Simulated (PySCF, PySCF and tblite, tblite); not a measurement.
**C₇H₉N: a path driven as pyramidal inversion, and NMR exchange**

How fast is pyramidal inversion in C₇H₉N (`C#C[C@H]1C=CCNC1`), and when do the exchanging lines merge?

Programs: PySCF 2.14.0 with density-fitted response routines of our own, and tblite 0.8.0. All values are computed, except where a source is named. Atoms count from 0 throughout.

## 1. The starting structure

17 atoms, charge 0, multiplicity 1; geometry from: force field or distance geometry start.

Bonds of the start (Å): C0–C1 1.21, C0–H8 1.06, C1–C2 1.47, C2–C3 1.52, C2–C7 1.55, C2–H9 1.09, C3–C4 1.34, C3–H10 1.08, C4–C5 1.51, C4–H11 1.09, C5–H12 1.09, C5–H13 1.09, C5–N6 1.47, C7–H15 1.09, C7–H16 1.10, N6–C7 1.48, N6–H14 1.02.

## 2. GFN2-xTB relaxation, start minimum

What the job is given:

```
{"job": {"xc": "GFN2-xTB", "basis": "xTB", "kind": "relax"}, "charge": 0, "multiplicity": 1}
C      2.954800    -0.101800    -0.792600
C      1.976100    -0.213300    -0.096000
C      0.806200    -0.371900     0.788100
C      0.194800     1.002100     1.013900
C     -1.008900     1.329600     0.536100
C     -1.835500     0.415800    -0.335600
N     -1.074600    -0.710300    -0.888500
C     -0.236100    -1.333200     0.166500
H      3.806500     0.005900    -1.417000
H      1.110900    -0.784500     1.753400
H      0.751100     1.697500     1.630200
H     -1.430500     2.306000     0.751500
H     -2.250400     0.992000    -1.158800
H     -2.677700     0.043200     0.245600
H     -0.450400    -0.334900    -1.598100
H      0.259000    -2.210500    -0.256000
H     -0.902200    -1.719700     0.953400
```

Run with:

```bash
OMP_NUM_THREADS=1 python ens_run.py task.json out
```

This one command runs the whole study; its stages follow in the order run.

The log of the run:

```text
step      E/eV     max force
  0    -609.45193    1.060
  1    -609.48413    1.296
  2    -609.49233    1.684
  3    -609.51155    0.497
  4    -609.51986    0.371
  5    -609.52569    0.203
  6    -609.52911    0.147
  7    -609.53071    0.120
  8    -609.53250    0.079
  9    -609.53299    0.048
 10    -609.53339    0.042
 11    -609.53384    0.054
 12    -609.53432    0.059
 13    -609.53463    0.040
 14    -609.53483    0.034
 15    -609.53507    0.037
 16    -609.53537    0.046
 17    -609.53567    0.038
 18    -609.53588    0.032
 19    -609.53602    0.032
 20    -609.53618    0.030
 21    -609.53637    0.033
 22    -609.53658    0.042
 23    -609.53679    0.049
 24    -609.53702    0.045
 25    -609.53725    0.031
 26    -609.53743    0.029
 27    -609.53757    0.028
 28    -609.53772    0.033
 29    -609.53790    0.034
 30    -609.53806    0.032
 31    -609.53819    0.032
 32    -609.53832    0.032
 33    -609.53848    0.040
 34    -609.53868    0.040
 35    -609.53886    0.028
 36    -609.53897    0.025
 37    -609.53906    0.026
 38    -609.53918    0.028
 39    -609.53932    0.027
 40    -609.53946    0.025
 41    -609.53958    0.029
 42    -609.53970    0.031
 43    -609.53987    0.041
 44    -609.54009    0.042
 45    -609.54032    0.048
 46    -609.54054    0.052
 47    -609.54078    0.054
 48    -609.54106    0.048
 49    -609.54130    0.033
 50    -609.54144    0.032
 51    -609.54154    0.035
 52    -609.54167    0.036
 53    -609.54185    0.041
 54    -609.54205    0.036
 55    -609.54220    0.029
 56    -609.54230    0.027
 57    -609.54238    0.027
 58    -609.54247    0.025
 59    -609.54253    0.018
 60    -609.54257    0.010
 61    -609.54259    0.012
 62    -609.54260    0.007
 63    -609.54261    0.007
 64    -609.54261    0.007
 65    -609.54262    0.005
 66    -609.54262    0.005
 67    -609.54262    0.003
```

The energy fell by 0.091 eV, and the atoms moved 0.13 Å (root mean square).

## 3. Relaxed scan, inversion

What the job is given:

```
{"job": {"xc": "GFN2-xTB", "basis": "xTB", "coordinate": [["t", [14, 5, 7, 6], 0.3333333333333333], ["t", [5, 7, 14, 6], 0.3333333333333333], ["t", [7, 14, 5, 6], 0.3333333333333333]], "kind": "drive"}, "charge": 0, "multiplicity": 1}
C      2.794465    -0.042773    -0.878977
C      1.917908    -0.207641    -0.080643
C      0.798891    -0.383461     0.830424
C      0.169411     0.961394     1.098341
C     -0.971994     1.328225     0.540009
C     -1.742714     0.434548    -0.391745
N     -0.993691    -0.717371    -0.864991
C     -0.251034    -1.334853     0.213215
H      3.585653     0.088791    -1.555131
H      1.177798    -0.809289     1.767703
H      0.715852     1.623623     1.755494
H     -1.415118     2.290558     0.753196
H     -2.091204     1.004956    -1.256661
H     -2.633686     0.062096     0.133740
H     -0.336832    -0.425246    -1.584008
H      0.236398    -2.234617    -0.170900
H     -0.967099    -1.626911     0.987100
```

The log of the run:

```text
point  coordinate     E/eV
  0    -27.700     -609.49466
  1    -19.200     -609.38864
  2     -9.800     -609.28803
  3     -0.100     -609.24419
  4      9.500     -609.26846
  5     18.600     -609.33523
  6     27.100     -609.40215
  7     34.500     -609.41714
```

The highest point is number 3, 5.8 kcal/mol above the first.

## 4. Nudged elastic band, leg 1

Changed since step 3:

```diff
@@ -1,2 +1,2 @@
-{"job": {"xc": "GFN2-xTB", "basis": "xTB", "coordinate": [["t", [14, 5, 7, 6], 0.3333333333333333], ["t", [5, 7, 14, 6], 0.3333333333333333], ["t", [7, 14, 5, 6], 0.3333333333333333]], "kind": "drive"}, "charge": 0, "multiplicity": 1}
+{"job": {"xc": "GFN2-xTB", "basis": "xTB", "kind": "neb"}, "charge": 0, "multiplicity": 1}
 C      2.794465    -0.042773    -0.878977
```

The log of the run:

```text
image   E - E0 / eV
  0       0.0000
  1       0.0191
  2       0.0885
  3       0.2990
  4       0.1922
  5       0.1230
  6       0.1185
```

The highest point is number 3, 6.9 kcal/mol above the first.

## 5. Saddle search, leg 1

What the job is given:

```
{"job": {"xc": "GFN2-xTB", "basis": "xTB", "kind": "saddle"}, "charge": 0, "multiplicity": 1}
C      2.863523     0.016923    -0.904304
C      1.954215    -0.153695    -0.145023
C      0.834008    -0.364514     0.754464
C      0.175274     0.954891     1.062004
C     -0.955547     1.335716     0.491561
C     -1.705233     0.497162    -0.502791
N     -0.957733    -0.658009    -0.888011
C     -0.205831    -1.322971     0.122149
H      3.665976     0.162777    -1.563954
H      1.218166    -0.807874     1.682514
H      0.684893     1.590616     1.773410
H     -1.417059     2.279205     0.747673
H     -1.932901     1.101243    -1.386048
H     -2.675589     0.216300    -0.040297
H     -0.973466    -0.988853    -1.828883
H      0.299664    -2.189632    -0.305940
H     -0.872361    -1.669285     0.931475
```

The log of the run:

```text
step      E/eV     max force
  0    -609.24359   0.0350
  1    -609.24520   0.0582
  2    -609.24533   0.0061
  3    -609.24533   0.0050
  4    -609.24535   0.0028
lowest wavenumbers (cm-1): -642.5 69.3 129.6 177.6 259.5 312.4
```

Point group C1; 1 imaginary mode, 642i cm⁻¹, carried by H14, N6. Steps downhill from it reached both ends.

## 6. Shieldings, start: PBE0/pcSseg-1

What the job is given:

```
{"job": {"kind": "nmr", "xc": "PBE0", "basis": "pcSseg-1", "pop": false}, "charge": 0, "multiplicity": 1}
C      2.794465    -0.042773    -0.878977
C      1.917908    -0.207641    -0.080643
C      0.798891    -0.383461     0.830424
C      0.169411     0.961394     1.098341
C     -0.971994     1.328225     0.540009
C     -1.742714     0.434548    -0.391745
N     -0.993691    -0.717371    -0.864991
C     -0.251034    -1.334853     0.213215
H      3.585653     0.088791    -1.555131
H      1.177798    -0.809289     1.767703
H      0.715852     1.623623     1.755494
H     -1.415118     2.290558     0.753196
H     -2.091204     1.004956    -1.256661
H     -2.633686     0.062096     0.133740
H     -0.336832    -0.425246    -1.584008
H      0.236398    -2.234617    -0.170900
H     -0.967099    -1.626911     0.987100
```

The log of the run:

```text
coarse grid: 14248 points
cycle   1  E = -326.2803565358  dE =  1.220e+00  |g| = 4.362e-01  |ddm| = 3.867e+00
cycle   2  E = -326.2889987532  dE = -8.642e-03  |g| = 4.120e-01  |ddm| = 1.035e+00
cycle   3  E = -326.3292085326  dE = -4.021e-02  |g| = 7.696e-02  |ddm| = 4.858e-01
cycle   4  E = -326.3301404055  dE = -9.319e-04  |g| = 3.739e-02  |ddm| = 9.159e-02
cycle   5  E = -326.3304170293  dE = -2.766e-04  |g| = 1.674e-02  |ddm| = 4.054e-02
cycle   6  E = -326.3304792691  dE = -6.224e-05  |g| = 4.721e-03  |ddm| = 1.562e-02
cycle   7  E = -326.3304844288  dE = -5.160e-06  |g| = 5.211e-04  |ddm| = 4.433e-03
final grid: 137800 points
cycle   8  E = -326.3787339657  dE = -3.909e-05  |g| = 7.636e-03  |ddm| = 4.560e-02
cycle   9  E = -326.3787295301  dE =  4.436e-06  |g| = 8.867e-03  |ddm| = 1.713e-02
cycle  10  E = -326.3787487765  dE = -1.925e-05  |g| = 1.528e-03  |ddm| = 9.518e-03
cycle  11  E = -326.3787492744  dE = -4.979e-07  |g| = 5.458e-04  |ddm| = 1.388e-03
cycle  12  E = -326.3787493452  dE = -7.075e-08  |g| = 1.090e-04  |ddm| = 4.957e-04
cycle  13  E = -326.3787493479  dE = -2.688e-09  |g| = 3.831e-05  |ddm| = 1.488e-04
cycle  14  E = -326.3787493482  dE = -3.055e-10  |g| = 1.244e-05  |ddm| = 4.406e-05
converged SCF energy = -326.3787493482

GIAO shielding tensors (ppm)
atom      isotropic    diamagn.    paramagn.     s11        s22        s33       span
  0 C      109.992     257.923    -147.931     35.539     48.451    245.986    210.446
  1 C       95.792     266.201    -170.409     -7.915     -0.461    295.753    303.668
  2 C      158.833     244.540     -85.707    143.650    154.355    178.495     34.845
  3 C       53.082     253.453    -200.371    -60.485     62.165    157.567    218.053
  4 C       49.006     255.818    -206.812    -68.998     52.229    163.788    232.786
  5 C      136.907     243.073    -106.167    121.052    134.081    155.587     34.536
  6 N      231.168     320.900     -89.732    196.793    224.710    272.001     75.208
  7 C      134.324     243.377    -109.053    122.075    135.501    145.397     23.322
  8 H       30.110      34.477      -4.367     24.825     25.202     40.302     15.477
  9 H       29.083      28.617       0.466     24.492     27.138     35.619     11.128
 10 H       25.538      30.575      -5.037     23.381     25.948     27.285      3.904
 11 H       25.719      30.337      -4.618     24.205     25.758     27.193      2.988
 12 H       28.389      28.442      -0.052     23.975     26.763     34.430     10.455
 13 H       28.189      27.864       0.325     23.484     26.968     34.116     10.631
 14 H       30.328      33.370      -3.041     23.041     28.948     38.996     15.956
 15 H       28.420      28.942      -0.521     23.736     27.501     34.023     10.287
 16 H       28.768      29.713      -0.945     24.334     27.771     34.199      9.865
```

It took 22 s on 1 thread of AMD EPYC 7B13, shared host; peak memory 0.84 GiB.

This run: HOMO -6.46 eV, LUMO 0.21 eV; dipole 0.79 D.

## 7. Shieldings, saddle of leg 1: PBE0/pcSseg-1

What the job is given:

```
{"job": {"kind": "nmr", "xc": "PBE0", "basis": "pcSseg-1", "pop": false}, "charge": 0, "multiplicity": 1}
C      2.818920     0.046254    -0.937590
C      1.932626    -0.150768    -0.157732
C      0.836481    -0.376493     0.767573
C      0.171396     0.937578     1.085185
C     -0.947798     1.327654     0.497853
C     -1.675945     0.507190    -0.525696
N     -0.939513    -0.665785    -0.877567
C     -0.211252    -1.333210     0.149015
H      3.603280     0.212200    -1.613929
H      1.244101    -0.818415     1.685706
H      0.666215     1.562726     1.815443
H     -1.413337     2.268313     0.756878
H     -1.844519     1.114542    -1.420778
H     -2.676458     0.259831    -0.109575
H     -0.959869    -1.018383    -1.810423
H      0.281444    -2.214229    -0.264802
H     -0.885772    -1.659006     0.960440
```

The log of the run:

```text
coarse grid: 14248 points
cycle   1  E = -326.2691325217  dE =  1.271e+00  |g| = 4.505e-01  |ddm| = 3.905e+00
cycle   2  E = -326.2699452882  dE = -8.128e-04  |g| = 4.673e-01  |ddm| = 1.108e+00
cycle   3  E = -326.3217371105  dE = -5.179e-02  |g| = 6.738e-02  |ddm| = 5.761e-01
cycle   4  E = -326.3225360916  dE = -7.990e-04  |g| = 2.517e-02  |ddm| = 8.983e-02
cycle   5  E = -326.3226733194  dE = -1.372e-04  |g| = 5.751e-03  |ddm| = 2.901e-02
cycle   6  E = -326.3226780362  dE = -4.717e-06  |g| = 3.462e-03  |ddm| = 7.335e-03
cycle   7  E = -326.3226808682  dE = -2.832e-06  |g| = 7.541e-04  |ddm| = 2.964e-03
final grid: 137800 points
cycle   8  E = -326.3711441663  dE = -3.568e-05  |g| = 8.059e-03  |ddm| = 4.360e-02
cycle   9  E = -326.3711306909  dE =  1.348e-05  |g| = 1.104e-02  |ddm| = 2.035e-02
cycle  10  E = -326.3711594728  dE = -2.878e-05  |g| = 2.681e-03  |ddm| = 1.204e-02
cycle  11  E = -326.3711611881  dE = -1.715e-06  |g| = 4.384e-04  |ddm| = 2.028e-03
cycle  12  E = -326.3711612314  dE = -4.332e-08  |g| = 1.205e-04  |ddm| = 5.256e-04
cycle  13  E = -326.3711612345  dE = -3.097e-09  |g| = 3.579e-05  |ddm| = 1.423e-04
cycle  14  E = -326.3711612348  dE = -2.462e-10  |g| = 1.205e-05  |ddm| = 4.445e-05
converged SCF energy = -326.3711612348

GIAO shielding tensors (ppm)
atom      isotropic    diamagn.    paramagn.     s11        s22        s33       span
  0 C      112.208     258.141    -145.933     37.964     50.484    248.175    210.211
  1 C       95.293     264.012    -168.719     -7.708     -1.986    295.574    303.282
  2 C      156.291     242.705     -86.414    141.968    152.201    174.705     32.737
  3 C       53.496     253.155    -199.659    -57.855     59.665    158.677    216.531
  4 C       50.479     254.563    -204.084    -65.378     54.547    162.267    227.644
  5 C      139.899     240.949    -101.050    118.123    144.261    157.314     39.191
  6 N      252.065     324.445     -72.380    195.407    270.721    290.067     94.660
  7 C      137.386     241.573    -104.187    118.730    142.046    151.382     32.651
  8 H       30.242      34.649      -4.408     24.907     25.310     40.508     15.601
  9 H       29.036      28.481       0.555     24.802     26.790     35.515     10.713
 10 H       25.515      30.293      -4.778     23.248     26.065     27.232      3.983
 11 H       25.775      29.824      -4.049     24.327     25.864     27.135      2.808
 12 H       28.027      27.900       0.127     24.092     26.050     33.939      9.847
 13 H       27.610      26.690       0.920     21.798     26.531     34.501     12.702
 14 H       30.612      33.199      -2.587     21.718     27.929     42.189     20.470
 15 H       28.539      28.713      -0.175     24.608     27.482     33.525      8.917
 16 H       28.415      28.900      -0.485     22.720     27.627     34.897     12.177
```

It took 22 s on 1 thread of AMD EPYC 7B13, shared host; peak memory 0.86 GiB.

This run: HOMO -5.86 eV, LUMO 0.41 eV; dipole 1.01 D.

## 8. Shieldings, end: PBE0/pcSseg-1

What the job is given:

```
{"job": {"kind": "nmr", "xc": "PBE0", "basis": "pcSseg-1", "pop": false}, "charge": 0, "multiplicity": 1}
C      2.929193     0.043519    -0.744232
C      1.981282    -0.151214    -0.040903
C      0.825619    -0.366825     0.814937
C      0.189370     0.962445     1.121490
C     -0.937602     1.350256     0.550476
C     -1.683833     0.504432    -0.434522
N     -0.842881    -0.562985    -0.935420
C     -0.195649    -1.291930     0.133228
H      3.758418     0.206529    -1.365411
H      1.171373    -0.834262     1.746433
H      0.716848     1.598146     1.818201
H     -1.387940     2.303320     0.788466
H     -1.997944     1.119542    -1.283791
H     -2.603911     0.130160     0.061170
H     -1.375965    -1.186625    -1.531274
H      0.315389    -2.159109    -0.291552
H     -0.911721    -1.646973     0.898664
```

The log of the run:

```text
coarse grid: 14248 points
cycle   1  E = -326.2729344782  dE =  1.240e+00  |g| = 4.540e-01  |ddm| = 3.890e+00
cycle   2  E = -326.2746329618  dE = -1.698e-03  |g| = 4.635e-01  |ddm| = 1.158e+00
cycle   3  E = -326.3263096633  dE = -5.168e-02  |g| = 7.255e-02  |ddm| = 6.028e-01
cycle   4  E = -326.3272265874  dE = -9.169e-04  |g| = 2.625e-02  |ddm| = 8.636e-02
cycle   5  E = -326.3273721941  dE = -1.456e-04  |g| = 6.063e-03  |ddm| = 2.814e-02
cycle   6  E = -326.3273766014  dE = -4.407e-06  |g| = 4.068e-03  |ddm| = 7.428e-03
cycle   7  E = -326.3273805687  dE = -3.967e-06  |g| = 7.298e-04  |ddm| = 3.322e-03
final grid: 137800 points
cycle   8  E = -326.3758605527  dE = -3.636e-05  |g| = 8.092e-03  |ddm| = 4.426e-02
cycle   9  E = -326.3758472742  dE =  1.328e-05  |g| = 1.104e-02  |ddm| = 2.071e-02
cycle  10  E = -326.3758761600  dE = -2.889e-05  |g| = 2.626e-03  |ddm| = 1.231e-02
cycle  11  E = -326.3758777902  dE = -1.630e-06  |g| = 4.675e-04  |ddm| = 1.996e-03
cycle  12  E = -326.3758778402  dE = -5.000e-08  |g| = 1.203e-04  |ddm| = 5.260e-04
cycle  13  E = -326.3758778432  dE = -3.030e-09  |g| = 3.741e-05  |ddm| = 1.347e-04
cycle  14  E = -326.3758778435  dE = -2.699e-10  |g| = 1.208e-05  |ddm| = 4.343e-05
converged SCF energy = -326.3758778435

GIAO shielding tensors (ppm)
atom      isotropic    diamagn.    paramagn.     s11        s22        s33       span
  0 C      110.900     258.230    -147.330     38.453     49.037    245.208    206.755
  1 C       96.120     263.539    -167.419     -6.621     -1.518    296.497    303.119
  2 C      156.496     241.113     -84.616    145.950    152.993    170.546     24.596
  3 C       53.649     253.077    -199.428    -59.027     61.421    158.554    217.580
  4 C       52.120     253.601    -201.481    -61.498     57.395    160.462    221.960
  5 C      137.164     243.732    -106.568    115.281    141.070    155.141     39.860
  6 N      221.865     317.625     -95.760    200.941    205.103    259.550     58.609
  7 C      134.144     244.306    -110.162    115.604    139.680    147.150     31.547
  8 H       30.141      34.564      -4.423     24.919     25.242     40.262     15.343
  9 H       28.879      27.914       0.964     24.531     26.902     35.204     10.673
 10 H       25.646      29.967      -4.321     23.558     26.062     27.319      3.760
 11 H       25.753      29.582      -3.829     24.063     25.883     27.312      3.249
 12 H       28.126      28.063       0.064     23.919     26.179     34.282     10.363
 13 H       28.100      27.920       0.180     23.378     26.733     34.189     10.811
 14 H       30.983      31.151      -0.168     21.839     29.552     41.557     19.718
 15 H       28.456      29.053      -0.597     24.853     27.130     33.385      8.533
 16 H       28.733      29.784      -1.051     23.886     27.735     34.578     10.692
```

Wall time 22 s (1 thread of AMD EPYC 7B13, shared host); peak memory 0.85 GiB.

This run: HOMO -6.44 eV, LUMO 0.34 eV; dipole 1.74 D.

## 9. Barriers, rates and exchange

What the job is given:

```
{"job": {"smiles": "C#CC1C=CCNC1", "charge": 0, "mult": 1, "motion": "inversion", "what": "nitrogen in a ring", "atoms": [6], "drives": [{"terms": [["t", [14, 5, 7, 6], 0.3333333333333333], ["t", [5, 7, 14, 6], 0.3333333333333333], ["t", [7, 14, 5, 6], 0.3333333333333333]], "neg": true, "n": 8}], "study": "path", "level": {"kind": "nmr", "xc": "PBE0", "basis": "pcSseg-1"}, "fields": [250, 500, 900], "first": 5, "seed": 790, "kind": "path"}, "charge": 0, "multiplicity": 1}
C      2.794465    -0.042773    -0.878977
C      1.917908    -0.207641    -0.080643
C      0.798891    -0.383461     0.830424
C      0.169411     0.961394     1.098341
C     -0.971994     1.328225     0.540009
C     -1.742714     0.434548    -0.391745
N     -0.993691    -0.717371    -0.864991
C     -0.251034    -1.334853     0.213215
H      3.585653     0.088791    -1.555131
H      1.177798    -0.809289     1.767703
H      0.715852     1.623623     1.755494
H     -1.415118     2.290558     0.753196
H     -2.091204     1.004956    -1.256661
H     -2.633686     0.062096     0.133740
H     -0.336832    -0.425246    -1.584008
H      0.236398    -2.234617    -0.170900
H     -0.967099    -1.626911     0.987100
```

The log of the run:

```text
stationary points (kcal/mol above the start)
  n  kind          group   xTB      DFT    lowest mode
  0  minimum      C1       0.00     0.00      69.7
  1  saddle       C1       6.86     4.92    -642.5
  2  minimum      C1       2.73     1.98      72.3

GFN2-xTB energies: T/K, barrier G, reaction G (kcal/mol), k forward, k back (1/s)
 150.00     5.49     2.38   3.14e+04    9.1e+07
 200.00     5.47     2.37   4.36e+06    1.7e+09
 250.00     5.46     2.36   8.85e+07   1.03e+10
 298.15     5.44     2.35   6.35e+08   3.37e+10
 350.00     5.44     2.34   2.95e+09   8.55e+10
 400.00     5.43     2.33   8.97e+09   1.69e+11
 500.00     5.45     2.31   4.33e+10   4.44e+11

PBE0/pcSseg-1 + D3(BJ) energies: T/K, barrier G, reaction G (kcal/mol), k forward, k back (1/s)
 150.00     3.55     1.63   2.09e+07   4.93e+09
 200.00     3.54     1.62   5.71e+08   3.39e+10
 250.00     3.52     1.61   4.37e+09   1.13e+11
 298.15     3.51     1.61   1.67e+10   2.51e+11
 350.00     3.50     1.60   4.78e+10   4.73e+11
 400.00     3.50     1.59   1.03e+11   7.54e+11
 500.00     3.51     1.56   3.04e+11   1.47e+12
```

Barriers by level (kcal/mol; entropies in cal/(mol K)). Zero-point and thermal terms come from xTB in every row. ΔG‡ leaves symmetry out; the rate counts one path; effective ΔG‡, where given, is the barrier that would give that rate by Eyring's equation alone:

| level | ΔE‡ | with zero-point | ΔH‡ | ΔS‡ | ΔG‡ (298 K) | ΔE of reaction | k at 298 K (1/s) | effective ΔG‡ |
| --- | --- | --- | --- | --- | --- | --- | --- | --- |
| GFN2-xTB | 6.86 | 5.51 | 5.52 | 0.3 | 5.44 | 2.73 | 6.4e+08 | 5.44 |
| PBE0/pcSseg-1 + D3(BJ) | 4.92 | 3.58 | 3.59 | 0.3 | 3.51 | 1.98 | 1.7e+10 | 3.51 |

Sites that the driver pairs across this motion, and where their lines would merge (no couplings; faster rotations or exchange between molecules can average them sooner):

| nucleus | sites: shielding (ppm) | proton frequency (MHz) | spread (Hz) | coalescence (K) | lines at 298 K |
| --- | --- | --- | --- | --- | --- |
| ¹⁵N | N6: 231.2; N6 (end): 221.9 | 900 | 849 | not given | – |
| ¹³C | C4: 49.0; C4 (end): 52.1 | 900 | 705 | not given | – |
| ¹H | H14: 30.33; H14 (end): 30.98 | 900 | 589 | not given | – |
| ¹³C | C2: 158.8; C2 (end): 156.5 | 900 | 529 | not given | – |
| ¹H | H12: 28.39; H12 (end): 28.13 | 900 | 237 | not given | – |
| ¹³C | C0: 110.0; C0 (end): 110.9 | 900 | 205 | not given | – |
| ¹H | H9: 29.08; H9 (end): 28.88 | 900 | 184 | not given | – |
| ¹³C | C3: 53.1; C3 (end): 53.6 | 900 | 128 | not given | – |

A dash: the driver gave no coalescence for this row (it judged the minor form too scarce).

Rows that set an atom against itself at the end compare its shielding in the two forms.

(Continued in part 2 of 2.)
